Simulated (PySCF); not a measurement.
**C3H4Cl2OSi: core binding energies at several levels of theory**

How much do the core binding energies of C3H4Cl2OSi (`CC(=C=O)[SiH](Cl)Cl`) depend on the level of theory, and what does each level cost?

The runs use PySCF 2.14.0, with density-fitted response routines of our own; the level of theory stands in each step. All values are computed, except where a source is named. Atoms count from 0, in the outputs and in this text.

### Step 1. The starting structure

11 atoms, charge 0, multiplicity 1; geometry from: GFN2-xTB. The atoms were then displaced at random by about 0.01 Å, so the start is not that level's minimum.

Bonds of the start (Å): C0–C1 1.53, C1–C2 1.28, C2–O3 1.21, C1–Si4 1.88, Si4–Cl5 2.03, Si4–Cl6 2.00, C0–H7 1.09, C0–H8 1.05, C0–H9 1.10, Si4–H10 1.44.

### Step 2. Relaxing the molecule at PBE0-D3(BJ)/def2-SVP

What the job is given:

```
{"job": {"xc": "PBE0", "basis": "def2-SVP", "d3": "d3bj", "grid": 1, "shake": 0.01, "kind": "geom"}, "charge": 0, "multiplicity": 1}
C      0.137990    -1.382340     0.607680
C      0.439690    -0.125000    -0.206780
C      1.521050     0.007490    -0.887670
O      2.539850     0.186700    -1.508050
Si    -0.790880     1.297040    -0.229770
Cl    -0.933690     2.057880     1.647460
Cl    -2.575830     0.557170    -0.753810
H      0.011480    -1.091090     1.648800
H      0.909530    -2.088180     0.535670
H     -0.815610    -1.800820     0.260180
H     -0.405480     2.355310    -1.129360
```

Run with:

```console
$ OMP_NUM_THREADS=1 python probes_run.py task.json out
```

One launch serves the whole session: the jobs run in the order shown.

The program printed:

```text
step   0  E = -1400.77113612  max force = 0.096806
step   1  E = -1400.77882733  max force = 0.015416
step   2  E = -1400.78069526  max force = 0.005352
step   3  E = -1400.78107369  max force = 0.001375
step   4  E = -1400.78108791  max force = 0.000748
step   5  E = -1400.78109436  max force = 0.000950
step   6  E = -1400.78109504  max force = 0.001085
step   7  E = -1400.78109846  max force = 0.000645
step   8  E = -1400.78109572  max force = 0.000247
step   9  E = -1400.78109295  max force = 0.000178
optimisation converged
```

It took 94 s on 1 thread of Arm Neoverse V1, shared host; peak memory 0.54 GiB.

Relaxation path:

```tsv
step	energy from step 0 (eV)	largest force component (eV/Å)
0	0.0000	4.9780
1	-0.2093	0.7927
2	-0.2601	0.2752
3	-0.2704	0.0707
4	-0.2708	0.0385
5	-0.2710	0.0489
6	-0.2710	0.0558
7	-0.2711	0.0332
8	-0.2710	0.0127
9	-0.2709	0.0092
```

Distances of close pairs at the start and the end, largest changes first:

```tsv
bond	before (Å)	after (Å)	change (Å)
Si4–Cl6	2.002	2.061	+0.059
C0–H8	1.048	1.098	+0.050
C2–O3	1.206	1.160	-0.046
C1–Si4	1.881	1.838	-0.043
Si4–H10	1.441	1.481	+0.040
C1–C2	1.285	1.318	+0.034
Si4–Cl5	2.031	2.063	+0.032
C0–C1	1.528	1.514	-0.014
```

The next job starts from the end point, and lists it.

```tsv
at the end point	value
rotational constants (GHz, main isotopes)	1.767, 0.973, 0.813
dipole moment (D)	1.25
```

### Step 3. Core holes by ΔSCF: SCAN, X2C

What the job is given:

```
{"job": {"kind": "xps"}, "charge": 0, "multiplicity": 1}
C      0.075297    -1.382877     0.610072
C      0.416044    -0.149025    -0.198852
C      1.505458    -0.016853    -0.929298
O      2.450130     0.142509    -1.583218
Si    -0.696076     1.314165    -0.202069
Cl    -0.871474     2.043634     1.719215
Cl    -2.577937     0.725545    -0.800669
H     -0.017257    -1.127385     1.676788
H      0.843654    -2.161061     0.509452
H     -0.885979    -1.803506     0.277465
H     -0.204051     2.388808    -1.094522
```

Method: delta-SCF UKS SCAN, pcX-2 on the ionised atom, pcseg-1 elsewhere, spin-free X2C.

The program printed:

```text
ground state, core basis on atom 0 (C), 161 functions
  cycle   1  E = -1404.92077391  |g| = 6.88e-01
  cycle   2  E = -1404.62104603  |g| = 1.40e+00
  cycle   3  E = -1405.00008663  |g| = 3.52e-01
  cycle   4  E = -1405.02756296  |g| = 9.57e-02
  cycle   5  E = -1405.02972693  |g| = 3.28e-02
  cycle   6  E = -1405.03002659  |g| = 1.03e-02
  cycle   7  E = -1405.03005789  |g| = 1.77e-03
  cycle   8  E = -1405.03005930  |g| = 6.56e-04
  cycle   9  E = -1405.03005927  |g| = 1.90e-04
  E(ground) = -1405.08037707 Eh
hole in C 1s of atom 0
  cycle   1  E = -1393.74899421  |g| = 1.50e+00
  cycle   2  E = -1392.94968446  |g| = 1.88e+00
  cycle   3  E = -1394.15027859  |g| = 5.94e-01
  cycle   4  E = -1394.11058490  |g| = 6.88e-01
  cycle   5  E = -1394.30603303  |g| = 1.15e-01
  cycle   6  E = -1394.30983426  |g| = 6.53e-02
  cycle   7  E = -1394.31203733  |g| = 9.39e-03
  cycle   8  E = -1394.31208193  |g| = 4.40e-03
  cycle   9  E = -1394.31209353  |g| = 1.78e-03
  cycle  10  E = -1394.31209638  |g| = 9.42e-04
  cycle  11  E = -1394.31209689  |g| = 2.72e-04
  E(ion) = -1394.36104415 Eh   <S^2> = 0.7687   hole on atom = 1.000   binding energy = 291.688 eV
ground state, core basis on atom 1 (C), 161 functions
  cycle   1  E = -1405.03442823  |g| = 5.93e-02
  cycle   2  E = -1405.03438781  |g| = 2.41e-02
  cycle   3  E = -1405.03440425  |g| = 2.24e-02
  cycle   4  E = -1405.03452123  |g| = 7.97e-03
  cycle   5  E = -1405.03454106  |g| = 1.64e-03
  cycle   6  E = -1405.03453989  |g| = 4.59e-04
  E(ground) = -1405.08584759 Eh
hole in C 1s of atom 1
  cycle   1  E = -1393.75492750  |g| = 1.53e+00
  cycle   2  E = -1392.34281745  |g| = 2.28e+00
  cycle   3  E = -1394.01959458  |g| = 8.68e-01
  cycle   4  E = -1394.22762342  |g| = 5.44e-01
  cycle   5  E = -1394.33296016  |g| = 1.42e-01
  cycle   6  E = -1394.34105408  |g| = 4.32e-02
  cycle   7  E = -1394.34208754  |g| = 9.66e-03
  cycle   8  E = -1394.34214700  |g| = 3.52e-03
  cycle   9  E = -1394.34215485  |g| = 1.47e-03
  cycle  10  E = -1394.34215677  |g| = 8.17e-04
  cycle  11  E = -1394.34216069  |g| = 3.25e-04
  E(ion) = -1394.39132112 Eh   <S^2> = 0.7729   hole on atom = 1.000   binding energy = 291.013 eV
ground state, core basis on atom 2 (C), 161 functions
  cycle   1  E = -1405.03745194  |g| = 5.69e-02
  cycle   2  E = -1405.03744306  |g| = 1.36e-02
  cycle   3  E = -1405.03735616  |g| = 2.18e-02
  cycle   4  E = -1405.03748413  |g| = 4.79e-03
  cycle   5  E = -1405.03748677  |g| = 1.49e-03
  cycle   6  E = -1405.03748674  |g| = 4.34e-04
  E(ground) = -1405.08955009 Eh
hole in C 1s of atom 2
  cycle   1  E = -1393.65161160  |g| = 1.50e+00
  cycle   2  E = -1388.72588954  |g| = 2.92e+00
  cycle   3  E = -1393.42674226  |g| = 1.12e+00
  cycle   4  E = -1393.74127630  |g| = 1.01e+00
  cycle   5  E = -1394.05759961  |g| = 5.75e-01
  cycle   6  E = -1394.21476509  |g| = 1.46e-01
  cycle   7  E = -1394.22404512  |g| = 5.19e-02
  cycle   8  E = -1394.22567053  |g| = 1.08e-02
  cycle   9  E = -1394.22583352  |g| = 6.50e-03
  cycle  10  E = -1394.22591663  |g| = 5.12e-03
  cycle  11  E = -1394.22597801  |g| = 3.15e-03
  cycle  12  E = -1394.22600305  |g| = 1.34e-03
  cycle  13  E = -1394.22600875  |g| = 7.64e-04
  cycle  14  E = -1394.22600825  |g| = 4.47e-04
  E(ion) = -1394.27503661 Eh   <S^2> = 0.8452   hole on atom = 1.000   binding energy = 294.278 eV
ground state, core basis on atom 3 (O), 161 functions
  cycle   1  E = -1405.06032092  |g| = 1.03e-01
  cycle   2  E = -1405.05674169  |g| = 1.39e-01
  cycle   3  E = -1405.05941671  |g| = 8.23e-02
  cycle   4  E = -1405.06079291  |g| = 1.03e-02
  cycle   5  E = -1405.06082393  |g| = 1.98e-03
  cycle   6  E = -1405.06082276  |g| = 6.13e-04
  cycle   7  E = -1405.06082728  |g| = 1.53e-04
  E(ground) = -1405.10901567 Eh
hole in O 1s of atom 3
  cycle   1  E = -1384.37407955  |g| = 2.22e+00
  cycle   2  E = -1381.40664221  |g| = 2.90e+00
  cycle   3  E = -1384.36717206  |g| = 1.06e+00
  cycle   4  E = -1384.90841424  |g| = 7.52e-01
  cycle   5  E = -1385.18691618  |g| = 2.45e-01
  cycle   6  E = -1385.20408809  |g| = 1.72e-01
  cycle   7  E = -1385.22034864  |g| = 1.89e-02
  cycle   8  E = -1385.22054663  |g| = 6.72e-03
  cycle   9  E = -1385.22057238  |g| = 2.75e-03
  cycle  10  E = -1385.22057967  |g| = 1.17e-03
  cycle  11  E = -1385.22058208  |g| = 7.02e-04
  cycle  12  E = -1385.22058316  |g| = 4.45e-04
  E(ion) = -1385.26928955 Eh   <S^2> = 0.7676   hole on atom = 1.000   binding energy = 539.866 eV
ground state, core basis on atom 4 (Si), 172 functions
  cycle   1  E = -1405.12960926  |g| = 3.04e-01
  cycle   2  E = -1405.11765673  |g| = 2.57e-01
  cycle   3  E = -1405.11043349  |g| = 3.14e-01
  cycle   4  E = -1405.13143960  |g| = 2.75e-02
  cycle   5  E = -1405.13159749  |g| = 6.40e-03
  cycle   6  E = -1405.13160748  |g| = 1.15e-03
  cycle   7  E = -1405.13160483  |g| = 5.92e-04
  cycle   8  E = -1405.13160499  |g| = 9.83e-05
  E(ground) = -1405.14134190 Eh
hole in Si 1s of atom 4
  cycle   1  E = -1336.11869454  |g| = 4.35e+00
  cycle   2  E = -1335.25987013  |g| = 2.59e+00
  cycle   3  E = -1335.48923925  |g| = 1.66e+00
  cycle   4  E = -1336.89928665  |g| = 7.92e-01
  cycle   5  E = -1337.03225248  |g| = 5.76e-01
  cycle   6  E = -1337.17842417  |g| = 1.45e-01
  cycle   7  E = -1337.18527043  |g| = 7.18e-02
  cycle   8  E = -1337.18777904  |g| = 8.29e-03
  cycle   9  E = -1337.18781118  |g| = 3.05e-03
  cycle  10  E = -1337.18781646  |g| = 1.15e-03
  cycle  11  E = -1337.18781558  |g| = 4.16e-04
  E(ion) = -1337.20168457 Eh   <S^2> = 0.7524   hole on atom = 1.000   binding energy = 1848.732 eV
hole in Si 2p of atom 4
  cycle   1  E = -1400.78574514  |g| = 1.25e+00
  cycle   2  E = -1400.00169938  |g| = 1.61e+00
  cycle   3  E = -1400.91235766  |g| = 6.22e-01
  cycle   4  E = -1401.07490734  |g| = 3.42e-01
  cycle   5  E = -1401.10990522  |g| = 1.70e-01
  cycle   6  E = -1401.12335797  |g| = 2.33e-02
  cycle   7  E = -1401.12352387  |g| = 1.44e-02
  cycle   8  E = -1401.12362902  |g| = 2.57e-03
  cycle   9  E = -1401.12363466  |g| = 6.63e-04
  cycle  10  E = -1401.12363268  |g| = 3.69e-04
  E(ion) = -1401.14116129 Eh   <S^2> = 0.7521   hole on atom = 1.003   binding energy = 108.850 eV
  2p3/2 = 108.682 eV   2p1/2 = 109.309 eV
ground state, core basis on atom 5 (Cl), 172 functions
  cycle   1  E = -1405.21600050  |g| = 4.85e-01
  cycle   2  E = -1405.21595647  |g| = 5.31e-02
  cycle   3  E = -1405.21509337  |g| = 7.25e-02
  cycle   4  E = -1405.21623667  |g| = 3.25e-02
  cycle   5  E = -1405.21645415  |g| = 8.93e-03
  cycle   6  E = -1405.21647162  |g| = 1.76e-03
  cycle   7  E = -1405.21647339  |g| = 4.01e-04
  E(ground) = -1405.25088894 Eh
hole in Cl 1s of atom 5
  cycle   1  E = -1300.00319567  |g| = 5.47e+00
  cycle   2  E = -1299.73999646  |g| = 2.37e+00
  cycle   3  E = -1292.93016927  |g| = 3.00e+00
  cycle   4  E = -1301.17262313  |g| = 4.00e-01
  cycle   5  E = -1301.13550002  |g| = 4.96e-01
  cycle   6  E = -1301.24659608  |g| = 1.30e-01
  cycle   7  E = -1301.25069870  |g| = 7.36e-02
  cycle   8  E = -1301.25296864  |g| = 2.39e-02
  cycle   9  E = -1301.25326574  |g| = 6.83e-03
  cycle  10  E = -1301.25328970  |g| = 2.20e-03
  cycle  11  E = -1301.25329244  |g| = 6.03e-04
  cycle  12  E = -1301.25329377  |g| = 2.04e-04
  E(ion) = -1301.29537674 Eh   <S^2> = 0.7521   hole on atom = 1.000   binding energy = 2828.774 eV
hole in Cl 2p of atom 5
  cycle   1  E = -1397.13952820  |g| = 1.71e+00
  cycle   2  E = -1396.46949630  |g| = 1.57e+00
  cycle   3  E = -1397.35162376  |g| = 6.40e-01
  cycle   4  E = -1397.56398182  |g| = 3.23e-01
  cycle   5  E = -1397.57429402  |g| = 2.82e-01
  cycle   6  E = -1397.60899350  |g| = 4.93e-02
  cycle   7  E = -1397.60997394  |g| = 1.86e-02
  cycle   8  E = -1397.61014291  |g| = 6.91e-03
  cycle   9  E = -1397.61016851  |g| = 1.71e-03
  cycle  10  E = -1397.61017018  |g| = 3.07e-04
  E(ion) = -1397.65227592 Eh   <S^2> = 0.7520   hole on atom = 1.001   binding energy = 206.769 eV
  2p3/2 = 206.183 eV   2p1/2 = 207.837 eV
```

It took 68 s on 1 thread of Arm Neoverse V1, shared host; peak memory 0.62 GiB.

The holes in one table. −ε is the ground-state orbital energy:

```tsv
hole	stands for	environment	ΔSCF (eV; 2p as the shell's mean)	−ε (eV)	⟨S²⟩
C1s on C0	C0	allylic methyl carbon	291.69	274.6	0.769
C1s on C1	C1	terminal carbon of a ketene	291.01	274.6	0.773
C1s on C2	C2	central carbon of a ketene	294.28	277.5	0.845
O1s on O3	O3	carbonyl oxygen	539.87	518.9	0.768
Si1s on Si4	Si4	silicon bonded to C, 2 Cl, H	1848.73	1795.7	0.752
Si2p on Si4	Si4	silicon bonded to C, 2 Cl, H	108.89	98.4	0.752
Cl1s on Cl5	Cl5, Cl6	chlorine bonded to Si	2828.77	2763.9	0.752
Cl2p on Cl5	Cl5, Cl6	chlorine bonded to Si	206.73	193.8	0.752
```

Each hole run stands for the others of its class of like atoms.

With the spin-orbit splitting: Si4 2p3/2 108.68, 2p1/2 109.31 eV; Cl5 2p3/2 206.18, 2p1/2 207.84 eV. The table gives each 2p level as the mean over the whole 2p shell (two parts 2p3/2, one part 2p1/2), which differs a little from the single hole in the log.

### Step 4. Core-electron binding energies: B3LYP, X2C

The job, as its differences from that of step 3:

```diff
@@ -1,2 +1,2 @@
-{"job": {"kind": "xps"}, "charge": 0, "multiplicity": 1}
+{"job": {"kind": "xps", "xc": "B3LYP"}, "charge": 0, "multiplicity": 1}
 C      0.075297    -1.382877     0.610072
```

Method: delta-SCF UKS B3LYP, pcX-2 on the ionised atom, pcseg-1 elsewhere, spin-free X2C.

The program printed:

```text
ground state, core basis on atom 0 (C), 161 functions
  cycle   1  E = -1404.95910142  |g| = 7.39e-01
  cycle   2  E = -1404.61637470  |g| = 1.53e+00
  cycle   3  E = -1405.06085568  |g| = 2.91e-01
  cycle   4  E = -1405.08055260  |g| = 7.23e-02
  cycle   5  E = -1405.08166629  |g| = 2.58e-02
  cycle   6  E = -1405.08183790  |g| = 5.70e-03
  cycle   7  E = -1405.08184995  |g| = 1.21e-03
  cycle   8  E = -1405.08184758  |g| = 2.74e-04
  E(ground) = -1405.08139897 Eh
hole in C 1s of atom 0
  cycle   1  E = -1393.80581398  |g| = 1.51e+00
  cycle   2  E = -1393.24591321  |g| = 1.75e+00
  cycle   3  E = -1394.28001299  |g| = 4.32e-01
  cycle   4  E = -1394.26344382  |g| = 4.88e-01
  cycle   5  E = -1394.35880035  |g| = 6.22e-02
  cycle   6  E = -1394.36014015  |g| = 2.87e-02
  cycle   7  E = -1394.36054516  |g| = 5.51e-03
  cycle   8  E = -1394.36056242  |g| = 1.70e-03
  cycle   9  E = -1394.36056668  |g| = 7.42e-04
  cycle  10  E = -1394.36056573  |g| = 3.49e-04
  E(ion) = -1394.36009348 Eh   <S^2> = 0.7600   hole on atom = 1.000   binding energy = 291.742 eV
ground state, core basis on atom 1 (C), 161 functions
  cycle   1  E = -1405.08575337  |g| = 4.30e-02
  cycle   2  E = -1405.08566158  |g| = 2.55e-02
  cycle   3  E = -1405.08561442  |g| = 3.01e-02
  cycle   4  E = -1405.08580807  |g| = 7.45e-03
  cycle   5  E = -1405.08582087  |g| = 7.93e-04
  cycle   6  E = -1405.08582179  |g| = 1.88e-04
  E(ground) = -1405.08541502 Eh
hole in C 1s of atom 1
  cycle   1  E = -1393.81235520  |g| = 1.53e+00
  cycle   2  E = -1392.73447897  |g| = 2.12e+00
  cycle   3  E = -1394.18250349  |g| = 7.19e-01
  cycle   4  E = -1394.30900454  |g| = 4.69e-01
  cycle   5  E = -1394.38703454  |g| = 9.69e-02
  cycle   6  E = -1394.39088909  |g| = 2.43e-02
  cycle   7  E = -1394.39119818  |g| = 5.05e-03
  cycle   8  E = -1394.39121199  |g| = 1.72e-03
  cycle   9  E = -1394.39121460  |g| = 5.43e-04
  cycle  10  E = -1394.39121373  |g| = 3.02e-04
  E(ion) = -1394.39064981 Eh   <S^2> = 0.7619   hole on atom = 1.000   binding energy = 291.019 eV
ground state, core basis on atom 2 (C), 161 functions
  cycle   1  E = -1405.08956746  |g| = 5.20e-02
  cycle   2  E = -1405.08919895  |g| = 5.16e-02
  cycle   3  E = -1405.08972269  |g| = 1.85e-02
  cycle   4  E = -1405.08980019  |g| = 2.56e-03
  cycle   5  E = -1405.08980297  |g| = 8.29e-04
  cycle   6  E = -1405.08980438  |g| = 2.97e-04
  E(ground) = -1405.08943502 Eh
hole in C 1s of atom 2
  cycle   1  E = -1393.70490115  |g| = 1.51e+00
  cycle   2  E = -1389.96002735  |g| = 2.74e+00
  cycle   3  E = -1393.71214929  |g| = 9.53e-01
  cycle   4  E = -1393.93664091  |g| = 8.74e-01
  cycle   5  E = -1394.21510002  |g| = 3.24e-01
  cycle   6  E = -1394.26123921  |g| = 1.14e-01
  cycle   7  E = -1394.26750878  |g| = 2.58e-02
  cycle   8  E = -1394.26790175  |g| = 5.26e-03
  cycle   9  E = -1394.26795198  |g| = 2.81e-03
  cycle  10  E = -1394.26797976  |g| = 1.52e-03
  cycle  11  E = -1394.26798798  |g| = 7.63e-04
  cycle  12  E = -1394.26798825  |g| = 2.91e-04
  E(ion) = -1394.26753389 Eh   <S^2> = 0.7837   hole on atom = 1.000   binding energy = 294.479 eV
ground state, core basis on atom 3 (O), 161 functions
  cycle   1  E = -1405.11023722  |g| = 7.51e-02
  cycle   2  E = -1405.10876449  |g| = 9.83e-02
  cycle   3  E = -1405.11016178  |g| = 4.41e-02
  cycle   4  E = -1405.11052333  |g| = 5.42e-03
  cycle   5  E = -1405.11053246  |g| = 7.48e-04
  cycle   6  E = -1405.11052975  |g| = 2.22e-04
  E(ground) = -1405.11027647 Eh
hole in O 1s of atom 3
  cycle   1  E = -1384.43554547  |g| = 2.23e+00
  cycle   2  E = -1382.33049487  |g| = 2.59e+00
  cycle   3  E = -1384.65215025  |g| = 9.32e-01
  cycle   4  E = -1385.15725004  |g| = 5.00e-01
  cycle   5  E = -1385.25360091  |g| = 2.10e-01
  cycle   6  E = -1385.27486792  |g| = 7.37e-02
  cycle   7  E = -1385.27747883  |g| = 1.22e-02
  cycle   8  E = -1385.27755625  |g| = 3.77e-03
  cycle   9  E = -1385.27756398  |g| = 1.22e-03
  cycle  10  E = -1385.27756510  |g| = 4.72e-04
  E(ion) = -1385.27724691 Eh   <S^2> = 0.7589   hole on atom = 1.000   binding energy = 539.684 eV
ground state, core basis on atom 4 (Si), 172 functions
  cycle   1  E = -1405.15415590  |g| = 1.75e-01
  cycle   2  E = -1405.15157857  |g| = 1.31e-01
  cycle   3  E = -1405.15120592  |g| = 1.36e-01
  cycle   4  E = -1405.15496144  |g| = 1.87e-02
  cycle   5  E = -1405.15503077  |g| = 3.36e-03
  cycle   6  E = -1405.15503139  |g| = 4.88e-04
  E(ground) = -1405.15531433 Eh
hole in Si 1s of atom 4
  cycle   1  E = -1336.17962873  |g| = 4.39e+00
  cycle   2  E = -1335.78112073  |g| = 2.40e+00
  cycle   3  E = -1336.26778545  |g| = 1.30e+00
  cycle   4  E = -1337.09721252  |g| = 6.15e-01
  cycle   5  E = -1337.19597409  |g| = 4.00e-01
  cycle   6  E = -1337.26522603  |g| = 6.41e-02
  cycle   7  E = -1337.26632721  |g| = 3.66e-02
  cycle   8  E = -1337.26695502  |g| = 3.57e-03
  cycle   9  E = -1337.26696122  |g| = 9.32e-04
  cycle  10  E = -1337.26696180  |g| = 3.43e-04
  E(ion) = -1337.26719247 Eh   <S^2> = 0.7518   hole on atom = 1.000   binding energy = 1847.330 eV
hole in Si 2p of atom 4
  cycle   1  E = -1400.81635910  |g| = 1.24e+00
  cycle   2  E = -1400.34600656  |g| = 1.42e+00
  cycle   3  E = -1401.03400165  |g| = 4.80e-01
  cycle   4  E = -1401.13587295  |g| = 2.28e-01
  cycle   5  E = -1401.15085635  |g| = 1.14e-01
  cycle   6  E = -1401.15670157  |g| = 1.22e-02
  cycle   7  E = -1401.15676357  |g| = 5.38e-03
  cycle   8  E = -1401.15677789  |g| = 7.56e-04
  cycle   9  E = -1401.15677781  |g| = 3.22e-04
  E(ion) = -1401.15698534 Eh   <S^2> = 0.7522   hole on atom = 1.002   binding energy = 108.800 eV
  2p3/2 = 108.643 eV   2p1/2 = 109.266 eV
ground state, core basis on atom 5 (Cl), 172 functions
  cycle   1  E = -1405.26665766  |g| = 2.63e-01
  cycle   2  E = -1405.26674513  |g| = 4.49e-02
  cycle   3  E = -1405.26662430  |g| = 4.08e-02
  cycle   4  E = -1405.26694002  |g| = 1.99e-02
  cycle   5  E = -1405.26701970  |g| = 4.84e-03
  cycle   6  E = -1405.26702558  |g| = 7.84e-04
  cycle   7  E = -1405.26702651  |g| = 1.64e-04
  E(ground) = -1405.26687065 Eh
hole in Cl 1s of atom 5
  cycle   1  E = -1300.14841431  |g| = 5.52e+00
  cycle   2  E = -1300.48246398  |g| = 2.20e+00
  cycle   3  E = -1301.03430970  |g| = 8.67e-01
  cycle   4  E = -1301.32369428  |g| = 4.07e-01
  cycle   5  E = -1301.36793593  |g| = 2.87e-01
  cycle   6  E = -1301.40044595  |g| = 5.18e-02
  cycle   7  E = -1301.40171108  |g| = 1.37e-02
  cycle   8  E = -1301.40180443  |g| = 4.94e-03
  cycle   9  E = -1301.40181668  |g| = 1.18e-03
  cycle  10  E = -1301.40181618  |g| = 3.53e-04
  E(ion) = -1301.40170322 Eh   <S^2> = 0.7512   hole on atom = 1.000   binding energy = 2826.315 eV
hole in Cl 2p of atom 5
  cycle   1  E = -1397.21446914  |g| = 1.66e+00
  cycle   2  E = -1397.16010611  |g| = 1.28e+00
  cycle   3  E = -1397.61495579  |g| = 3.39e-01
  cycle   4  E = -1397.66340538  |g| = 2.05e-01
  cycle   5  E = -1397.67546796  |g| = 1.21e-01
  cycle   6  E = -1397.68171142  |g| = 2.04e-02
  cycle   7  E = -1397.68189317  |g| = 4.42e-03
  cycle   8  E = -1397.68190160  |g| = 1.77e-03
  cycle   9  E = -1397.68190223  |g| = 6.17e-04
  cycle  10  E = -1397.68190386  |g| = 1.17e-04
  E(ion) = -1397.68183066 Eh   <S^2> = 0.7521   hole on atom = 1.001   binding energy = 206.399 eV
  2p3/2 = 205.754 eV   2p1/2 = 207.404 eV
```

Wall time 1.7 min (1 thread of Arm Neoverse V1, shared host); peak memory 0.75 GiB.

Binding energies by hole, beside the orbital energy of the ground state; the difference holds orbital relaxation and, for a density functional, its self-interaction error:

```tsv
hole	stands for	environment	ΔSCF (eV; 2p as the shell's mean)	−ε (eV)	⟨S²⟩
C1s on C0	C0	allylic methyl carbon	291.74	277.9	0.760
C1s on C1	C1	terminal carbon of a ketene	291.02	277.9	0.762
C1s on C2	C2	central carbon of a ketene	294.48	280.9	0.784
O1s on O3	O3	carbonyl oxygen	539.68	523.2	0.759
Si1s on Si4	Si4	silicon bonded to C, 2 Cl, H	1847.33	1805.3	0.752
Si2p on Si4	Si4	silicon bonded to C, 2 Cl, H	108.85	101.0	0.752
Cl1s on Cl5	Cl5, Cl6	chlorine bonded to Si	2826.32	2772.3	0.751
Cl2p on Cl5	Cl5, Cl6	chlorine bonded to Si	206.30	196.5	0.752
```

Each hole run stands for the others of its class of like atoms.

With the spin-orbit splitting: Si4 2p3/2 108.64, 2p1/2 109.27 eV; Cl5 2p3/2 205.75, 2p1/2 207.40 eV. The table gives each 2p level as the mean over the whole 2p shell (two parts 2p3/2, one part 2p1/2), which differs a little from the single hole in the log.

[end of part 1 of 4]
